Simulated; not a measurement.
# F on a two-dimensional sheet of WSO of the 1T type: a line through an energy map

Aim: follow the energy of F on a two-dimensional sheet of WSO of the 1T type (3 atoms of substrate and one adsorbate in a 1 × 1 cell) along one coordinate, position of F4 along the long diagonal of the hexagonal surface cell, from above O2, with the other held at height of F4 above the plane of O2 = 2.29 Å.

Computed with an electronic-structure code (DFT PBE+D3(BJ), scalar-relativistic, plane waves, PAW, unless a step's input says otherwise).

21 further runs of the same task are left out: 21 set aside as unsound or not needed.

**1. Starting point**

Symmetry: P3m1, No. 156, trigonal system. The conventional cell has a = 3.030 Å, b = 3.030 Å, c = 19.773 Å, α = 90.00°, β = 90.00°, γ = 120.00°. Around W (site symmetry 3m) lie 3 O at 2.08 Å and 3 S at 2.40 Å. O (site symmetry 3m) is surrounded by 3 W at 2.08 Å. S (site symmetry 3m) is surrounded by 3 W at 2.40 Å. F (site symmetry 3m) has 1 O at 2.29 Å as nearest neighbours.

Structure file:

```xyz
4
Lattice="3.0302 0.0000 0.0000 -1.5151 2.6242 0.0000 0.0000 0.0000 19.7732" Properties=species:S:1:pos:R:3 pbc="T T T"
W     0.0000    0.0000    5.6489
O     0.0000    1.7495    6.7732
S     1.5151    0.8747    4.0000
F     0.0000    1.7495    9.0632
```

This is the geometry of the first run shown, built on a cell relaxed beforehand with the same method.

**2. What is varied**

Atoms count from 1 in the order of the input.

F is moved along a line over the surface and along the normal, above a rigid substrate.

First coordinate, position of F4 along the long diagonal of the hexagonal surface cell, from above O2: 9 values from 0.00 to 4.67 Å, periodic. Second coordinate, height of F4 above the plane of O2: 8 values from −0.25 to 2.99 Å.

Nothing else is relaxed. Points are written as (first, second).

**3. Grid point (0.00 Å, 2.29 Å)**

A dipole layer in the vacuum cancels the field that periodic copies would set up if the slab's two faces differ.

Contents of input.yaml:

```yaml
crystal:
  lattice:
    - [3.0301787838, 0.0, 0.0]
    - [-1.5150893919, 2.6242118048, 0.0]
    - [0.0, 0.0, 19.7731664344]
  atoms:
    - { symbol: W, position: [0.0, 0.0, 0.2856853572] }
    - { symbol: O, position: [0.3333333333, 0.6666666667, 0.3425433381] }
    - { symbol: S, position: [0.6666666667, 0.3333333333, 0.2022943575] }
    - { symbol: F, position: [0.3333333333, 0.6666666667, 0.4583568577], spin: 1.0 }
basis:
  ecutwfc: 420
kpoints:
  mp_grid: { grid: [9, 9, 1] }
hamiltonian:
  xc: pbe
  dispersion: d3bj
scf:
  occupations: { method: gaussian, width: 0.1 }
output:
  forces: true
  eigenvalues: true
  populations: true
magnetization:
  spin_polarized: true
efield:
  axis: 3
  dipole_correction: true
  ramp_width: 0.04
```

Command:

```console
$ dft run input.yaml --threads 1 --pin off --max-ram 3072MiB --backend cpu --events-out ev --progress --plain --runs-dir out
```

Standard output (excerpt; [...] marks lines left out):

```text
Warning: RAYON_NUM_THREADS=1 ignored (pool sized by the plan → 1); use --threads N
[...]
Pseudopotentials: kind: paw
Pseudopotential: W, paw, valence charge 14, recommended cutoff 420 eV (normal), W.paw
Pseudopotential: O, paw, valence charge 6, recommended cutoff 420 eV (normal), O.paw
Pseudopotential: S, paw, valence charge 6, recommended cutoff 420 eV (normal), S.paw
Pseudopotential: F, paw, valence charge 7, recommended cutoff 420 eV (normal), F.paw
Functional definition: PBE
[...]
Crystal: 4 atoms, lattice volume = 157.233 Å³
Basis set: ecut = 420 eV, 3043 PW (Γ), exchange–correlation on 48×48×270 points (8 copies of the dense FFT grid, shifted against one another)
Bands: 21, of which v1, the nominal top of the filled ones, is band 17 counted from 1 (16 counted from 0)
Symmetry: 6 space group operations
k-points: 12 of 81 (time reversal used)
[...]
Starting moments: Σ|m| = 1 μB on 1 of 4 sites
[...]
SCF iter   1: F=—  HF=-12661.970732 eV  |F-HF|=—  |Δ(HF+E_count)|=         —  Δρ=5.79e-2 (↑3.20e-2 ↓5.79e-2)  dr2=2.93e1  dr2_m=8.11e-1  M=0.131 μB ∫|m|=0.195 μB  β_m=0.34  ethr=3.10e-3  p=0.000 e·Å  D=1.54e-6 V/Å  ΔV_dip=-0.00 eV  dr2_dipole=6.71e0  V_vac-E_F(+/−)=6.72/6.72 eV  ⟨swp⟩=8.7 [...]
spin=Collinear: LDOS preconditioning applied to the charge; magnetization (m = ρ↑ − ρ↓) channel mixes plain (no charge-response kernel on spin).
[...]
SCF converged after 14 iterations
Magnetization: 0.8980 μB (16.9490 up, 16.0510 down)
Absolute magnetization: 0.9194 μB (∫|ρ↑−ρ↓|, with the PAW one-centre terms)
Spin contamination: 0.0220 ħ² per cell (⟨S²⟩ above its minimum at these occupations)
Per-site moments (μB) at R_I (Å): [(0.02522847157825787, 0.8578241654504073), (0.03537053654570428, 0.8578241654504073), (0.0018672350652602556, 0.9916783064967483), (0.7888625611246017, 0.9446249993418347)]
Free energy (F): -12660.282252 eV
[...]
E sigma→0 (E₀):  -12660.269626 eV
Entropy (-TS):   -0.025250 eV (-6.313 meV/atom)
Fermi energy:    -1.799853 eV
Dipole field:    D = -0.275809 V/Å  (p = -0.239657 e·Å, saw-weighted, corrected)
Work function:   Φ+ = 10.3388 eV   Φ− = 4.8852 eV
Levels:          The Fermi level and band energies are counted from a zero that moves with the ramp; work functions are not
[...]
--- Forces (eV/Å), atoms counted from 1 ---
  atom   1  W      0.00000000    -0.00000000     0.66097389
  atom   2  O     -0.00000000    -0.00000000    -0.77655335
  atom   3  S      0.00000000    -0.00000000    -0.03226324
  atom   4  F      0.00000000     0.00000000     0.14786759
[...]
--- Band table (eV; the first three rows and the last of 24) ---
[... band rows left out ...]
[...]
--- Löwdin populations: 4 sites ---
  site symbol       q [e]    m [muB]
     0      W     13.0551     0.0477
     1      O      6.5018     0.0351
     2      S      6.1046     0.0026
     3      F      7.1268     0.8141
  spilling = 0.006415 (of n_electrons = 33.000000)
```

Wall time 31 s (1 thread of Intel Xeon at 2.50GHz (Skylake/Cascade Lake), shared host); peak memory 0.45 GiB.

Read from this run: work function 10.34 eV (top face), 4.89 eV (bottom face); dipole along +c -0.240 e·Å per cell.

**4. The run at (0.58 Å, 2.29 Å)**

Edit input.yaml of step 3 so:

```diff
@@ -9,3 +9,3 @@
     - { symbol: S, position: [0.6666666667, 0.3333333333, 0.2022943575] }
-    - { symbol: F, position: [0.3333333333, 0.6666666667, 0.4583568577], spin: 1.0 }
+    - { symbol: F, position: [0.4444444444, 0.5555555556, 0.4583568577], spin: 1.0 }
 basis:
```

Command:

```console
$ dft run input.yaml --threads 1 --pin off --max-ram 3072MiB --backend cpu --events-out ev --progress --plain --runs-dir out
```

Standard output (excerpt; [...] marks lines left out):

```text
Warning: RAYON_NUM_THREADS=1 ignored (pool sized by the plan → 1); use --threads N
[...]
[... 6 set-up lines as earlier in the session ...]
[...]
Crystal: 4 atoms, lattice volume = 157.233 Å³
Basis set: ecut = 420 eV, 3043 PW (Γ), exchange–correlation on 48×48×270 points (8 copies of the dense FFT grid, shifted against one another)
Bands: 21, of which v1, the nominal top of the filled ones, is band 17 counted from 1 (16 counted from 0)
Symmetry: 2 space group operations
k-points: 25 of 81 (time reversal used)
[...]
Starting moments: Σ|m| = 1 μB on 1 of 4 sites
[...]
Free energy (F): -12660.320424 eV
[...]
E sigma→0 (E₀):  -12660.312852 eV
Entropy (-TS):   -0.015143 eV (-3.786 meV/atom)
Fermi energy:    -1.815228 eV
Dipole field:    D = -0.278975 V/Å  (p = -0.242408 e·Å, saw-weighted, corrected)
Work function:   Φ+ = 10.3866 eV   Φ− = 4.8704 eV
Levels:          The Fermi level and band energies are counted from a zero that moves with the ramp; work functions are not
[...]
--- Forces (eV/Å), atoms counted from 1 ---
  atom   1  W     -0.04077806     0.02354323     0.73095237
  atom   2  O     -0.06996211     0.04039265    -0.76412737
  atom   3  S      0.02811048    -0.01622959    -0.01759739
  atom   4  F      0.08262680    -0.04770460     0.05079403
[...]
--- Band table (eV; the first three rows and the last of 50) ---
[... band rows left out ...]
[...]
--- Löwdin populations: 4 sites ---
  site symbol       q [e]    m [muB]
     0      W     13.0518     0.0364
     1      O      6.5048     0.0261
     2      S      6.1040     0.0041
     3      F      7.1265     0.8257
  spilling = 0.006451 (of n_electrons = 33.000000)
```

Run time: 64 s. Hardware: 1 thread of Intel Xeon at 2.50GHz (Skylake/Cascade Lake), shared host; peak memory 0.51 GiB.

Read from this run: work function 10.39 eV (top face), 4.87 eV (bottom face); dipole along +c -0.242 e·Å per cell.

**5. The run at (1.17 Å, 2.29 Å)**

Edit input.yaml of step 4 so:

```diff
@@ -9,3 +9,3 @@
     - { symbol: S, position: [0.6666666667, 0.3333333333, 0.2022943575] }
-    - { symbol: F, position: [0.4444444444, 0.5555555556, 0.4583568577], spin: 1.0 }
+    - { symbol: F, position: [0.5555555556, 0.4444444444, 0.4583568577], spin: 1.0 }
 basis:
```

Command:

```console
$ dft run input.yaml --threads 1 --pin off --max-ram 3072MiB --backend cpu --events-out ev --progress --plain --runs-dir out
```

Standard output (excerpt; [...] marks lines left out):

```text
[...]
SCF converged after 13 iterations
Magnetization: 0.8870 μB (16.9435 up, 16.0565 down)
Absolute magnetization: 0.9080 μB (∫|ρ↑−ρ↓|, with the PAW one-centre terms)
Spin contamination: 0.0234 ħ² per cell (⟨S²⟩ above its minimum at these occupations)
Per-site moments (μB) at R_I (Å): [(0.014261269731118013, 0.8578241653885071), (0.01489215236687673, 0.8578241653885071), (0.0035521067617453102, 0.9916783064432033), (0.8344973674379963, 1.0600843783918759)]
Free energy (F): -12660.368072 eV
[...]
E sigma→0 (E₀):  -12660.360066 eV
Entropy (-TS):   -0.016011 eV (-4.003 meV/atom)
Fermi energy:    -1.842338 eV
Dipole field:    D = -0.283366 V/Å  (p = -0.246223 e·Å, saw-weighted, corrected)
Work function:   Φ+ = 10.4587 eV   Φ− = 4.8557 eV
Levels:          The Fermi level and band energies are counted from a zero that moves with the ramp; work functions are not
[...]
--- Forces (eV/Å), atoms counted from 1 ---
  atom   1  W     -0.04250465     0.02454007     0.83873136
  atom   2  O     -0.02754321     0.01590208    -0.77385113
  atom   3  S      0.02121738    -0.01224986    -0.00172320
  atom   4  F      0.04882853    -0.02819116    -0.06316038
[...]
--- Band table (eV; the first three rows and the last of 50) ---
  k-point 0 ↑: bands = ["-76.9079", "-41.1286", "-40.9605", "-40.9589", "-22.5217", "-21.4196", "-16.9001", "-9.1766", "-7.5357", "-7.5352", "-5.7142", "-3.5558", "-3.2830", "-3.1596", "-2.7064", "-2.6974", "-2.1551", "-2.1542", "-1.6463", "2.2632", "2.3124"]
[...]
--- Löwdin populations: 4 sites ---
  site symbol       q [e]    m [muB]
     0      W     13.0465     0.0265
     1      O      6.5083     0.0142
     2      S      6.1036     0.0056
     3      F      7.1272     0.8426
  spilling = 0.006498 (of n_electrons = 33.000000)
```

Wall time 58 s (1 thread of Intel Xeon at 2.50GHz (Skylake/Cascade Lake), shared host); peak memory 0.51 GiB.

From the log: work function 10.46 eV (top face), 4.86 eV (bottom face); dipole along +c -0.246 e·Å per cell.

**6. Grid point (1.75 Å, 2.29 Å)**

Edit input.yaml of step 5 so:

```diff
@@ -9,3 +9,3 @@
     - { symbol: S, position: [0.6666666667, 0.3333333333, 0.2022943575] }
-    - { symbol: F, position: [0.5555555556, 0.4444444444, 0.4583568577], spin: 1.0 }
+    - { symbol: F, position: [0.6666666667, 0.3333333333, 0.4583568577], spin: 1.0 }
 basis:
```

Command:

```console
$ dft run input.yaml --threads 1 --pin off --max-ram 3072MiB --backend cpu --events-out ev --progress --plain --runs-dir out
```

Standard output (excerpt; [...] marks lines left out):

```text
[...]
SCF converged after 12 iterations
Magnetization: 0.8773 μB (16.9387 up, 16.0613 down)
Absolute magnetization: 0.8979 μB (∫|ρ↑−ρ↓|, with the PAW one-centre terms)
Spin contamination: 0.0266 ħ² per cell (⟨S²⟩ above its minimum at these occupations)
Per-site moments (μB) at R_I (Å): [(0.00978350812365883, 0.8578241654504073), (0.009318846231360697, 0.8578241654504073), (0.002926036977679395, 0.9916783064967483), (0.8486973115381184, 1.1887417776199916)]
Free energy (F): -12660.383006 eV
[...]
E sigma→0 (E₀):  -12660.374175 eV
Entropy (-TS):   -0.017663 eV (-4.416 meV/atom)
Fermi energy:    -1.853307 eV
Dipole field:    D = -0.284581 V/Å  (p = -0.247279 e·Å, saw-weighted, corrected)
Work function:   Φ+ = 10.4810 eV   Φ− = 4.8539 eV
Levels:          The Fermi level and band energies are counted from a zero that moves with the ramp; work functions are not
[...]
--- Forces (eV/Å), atoms counted from 1 ---
  atom   1  W      0.00000000    -0.00000000     0.86775602
  atom   2  O     -0.00000000    -0.00000000    -0.77183625
  atom   3  S      0.00000000    -0.00000000     0.00467182
  atom   4  F     -0.00000000    -0.00000000    -0.10056852
[...]
--- Band table (eV; the first three rows and the last of 24) ---
  k-point 0 ↑: bands = ["-76.9134", "-41.1320", "-40.9646", "-40.9646", "-22.5296", "-21.4072", "-16.9083", "-9.1688", "-7.5264", "-7.5264", "-5.6962", "-3.4279", "-3.4279", "-3.1949", "-2.7056", "-2.7056", "-2.1568", "-2.1568", "-1.6647", "2.2636", "2.3110"]
[...]
--- Löwdin populations: 4 sites ---
  site symbol       q [e]    m [muB]
     0      W     13.0445     0.0182
     1      O      6.5095     0.0086
     2      S      6.1035     0.0047
     3      F      7.1276     0.8480
  spilling = 0.006513 (of n_electrons = 33.000000)
```

Wall time 31 s (1 thread of Intel Xeon at 2.50GHz (Skylake/Cascade Lake), shared host); peak memory 0.46 GiB.

This gives work function 10.48 eV (top face), 4.85 eV (bottom face); dipole along +c -0.247 e·Å per cell.

**7. The run at (2.33 Å, 2.29 Å)**

Edit input.yaml of step 6 so:

```diff
@@ -9,3 +9,3 @@
     - { symbol: S, position: [0.6666666667, 0.3333333333, 0.2022943575] }
-    - { symbol: F, position: [0.6666666667, 0.3333333333, 0.4583568577], spin: 1.0 }
+    - { symbol: F, position: [0.7777777778, 0.2222222222, 0.4583568577], spin: 1.0 }
 basis:
```

Command:

```console
$ dft run input.yaml --threads 1 --pin off --max-ram 3072MiB --backend cpu --events-out ev --progress --plain --runs-dir out
```

Standard output (excerpt; [...] marks lines left out):

```text
[...]
SCF converged after 14 iterations
Magnetization: 0.8859 μB (16.9430 up, 16.0570 down)
Absolute magnetization: 0.9068 μB (∫|ρ↑−ρ↓|, with the PAW one-centre terms)
Spin contamination: 0.0237 ħ² per cell (⟨S²⟩ above its minimum at these occupations)
Per-site moments (μB) at R_I (Å): [(0.013273644468889572, 0.8578241653885071), (0.01235075689792962, 0.8578241653885071), (0.0035881015183254106, 0.9916783064432033), (0.8440411149983956, 1.1390240401096778)]
Free energy (F): -12660.378490 eV
[...]
E sigma→0 (E₀):  -12660.370286 eV
Entropy (-TS):   -0.016407 eV (-4.102 meV/atom)
Fermi energy:    -1.846894 eV
Dipole field:    D = -0.284397 V/Å  (p = -0.247119 e·Å, saw-weighted, corrected)
Work function:   Φ+ = 10.4734 eV   Φ− = 4.8500 eV
Levels:          The Fermi level and band energies are counted from a zero that moves with the ramp; work functions are not
[...]
--- Forces (eV/Å), atoms counted from 1 ---
  atom   1  W      0.04064693    -0.02346751     0.87316117
  atom   2  O     -0.02806944     0.01620590    -0.78603252
  atom   3  S     -0.00663106     0.00382845     0.00193390
  atom   4  F     -0.00594873     0.00343450    -0.08906729
[...]
--- Band table (eV; the first three rows and the last of 50) ---
  k-point 0 ↑: bands = ["-76.9140", "-41.1330", "-40.9677", "-40.9637", "-22.5276", "-21.4124", "-16.9071", "-9.1733", "-7.5320", "-7.5303", "-5.7040", "-3.5449", "-3.3047", "-3.1830", "-2.7087", "-2.7017", "-2.1601", "-2.1572", "-1.6639", "2.2628", "2.3089"]
[...]
--- Löwdin populations: 4 sites ---
  site symbol       q [e]    m [muB]
     0      W     13.0453     0.0246
     1      O      6.5089     0.0117
     2      S      6.1035     0.0057
     3      F      7.1275     0.8458
  spilling = 0.006509 (of n_electrons = 33.000000)
```

Run time: 60 s. Hardware: 1 thread of Intel Xeon at 2.50GHz (Skylake/Cascade Lake), shared host; peak memory 0.5 GiB.

Read from this run: work function 10.47 eV (top face), 4.85 eV (bottom face); dipole along +c -0.247 e·Å per cell.

**8. The run at (2.92 Å, 2.29 Å)**

Edit input.yaml of step 7 so:

```diff
@@ -9,3 +9,3 @@
     - { symbol: S, position: [0.6666666667, 0.3333333333, 0.2022943575] }
-    - { symbol: F, position: [0.7777777778, 0.2222222222, 0.4583568577], spin: 1.0 }
+    - { symbol: F, position: [0.8888888889, 0.1111111111, 0.4583568577], spin: 1.0 }
 basis:
```

Command:

```console
$ dft run input.yaml --threads 1 --pin off --max-ram 3072MiB --backend cpu --events-out ev --progress --plain --runs-dir out
```

Standard output (excerpt; [...] marks lines left out):

```text
Warning: RAYON_NUM_THREADS=1 ignored (pool sized by the plan → 1); use --threads N
[...]
[... 6 set-up lines as earlier in the session ...]
[...]
Crystal: 4 atoms, lattice volume = 157.233 Å³
Basis set: ecut = 420 eV, 3043 PW (Γ), exchange–correlation on 48×48×270 points (8 copies of the dense FFT grid, shifted against one another)
Bands: 21, of which v1, the nominal top of the filled ones, is band 17 counted from 1 (16 counted from 0)
[... 1 set-up line as earlier in the session ...]
k-points: 25 of 81 (time reversal used)
[...]
Starting moments: Σ|m| = 1 μB on 1 of 4 sites
[...]
Free energy (F): -12660.380665 eV
[...]
E sigma→0 (E₀):  -12660.372469 eV
Entropy (-TS):   -0.016392 eV (-4.098 meV/atom)
Fermi energy:    -1.843999 eV
Dipole field:    D = -0.284613 V/Å  (p = -0.247307 e·Å, saw-weighted, corrected)
Work function:   Φ+ = 10.4724 eV   Φ− = 4.8447 eV
Levels:          The Fermi level and band energies are counted from a zero that moves with the ramp; work functions are not
[...]
--- Forces (eV/Å), atoms counted from 1 ---
  atom   1  W      0.02372456    -0.01369738     0.92135683
  atom   2  O     -0.03868340     0.02233387    -0.82456884
  atom   3  S      0.00270609    -0.00156236    -0.00212475
  atom   4  F      0.01224394    -0.00706904    -0.09465215
[...]
--- Band table (eV; the first three rows and the last of 50) ---
[... band rows left out ...]
[...]
--- Löwdin populations: 4 sites ---
  site symbol       q [e]    m [muB]
     0      W     13.0451     0.0279
     1      O      6.5086     0.0123
     2      S      6.1035     0.0062
     3      F      7.1277     0.8444
  spilling = 0.006521 (of n_electrons = 33.000000)
```

Run time: 60 s. Hardware: 1 thread of Intel Xeon at 2.50GHz (Skylake/Cascade Lake), shared host; peak memory 0.51 GiB.

Read from this run: work function 10.47 eV (top face), 4.84 eV (bottom face); dipole along +c -0.247 e·Å per cell.

(Part 1 of 2 ends here.)
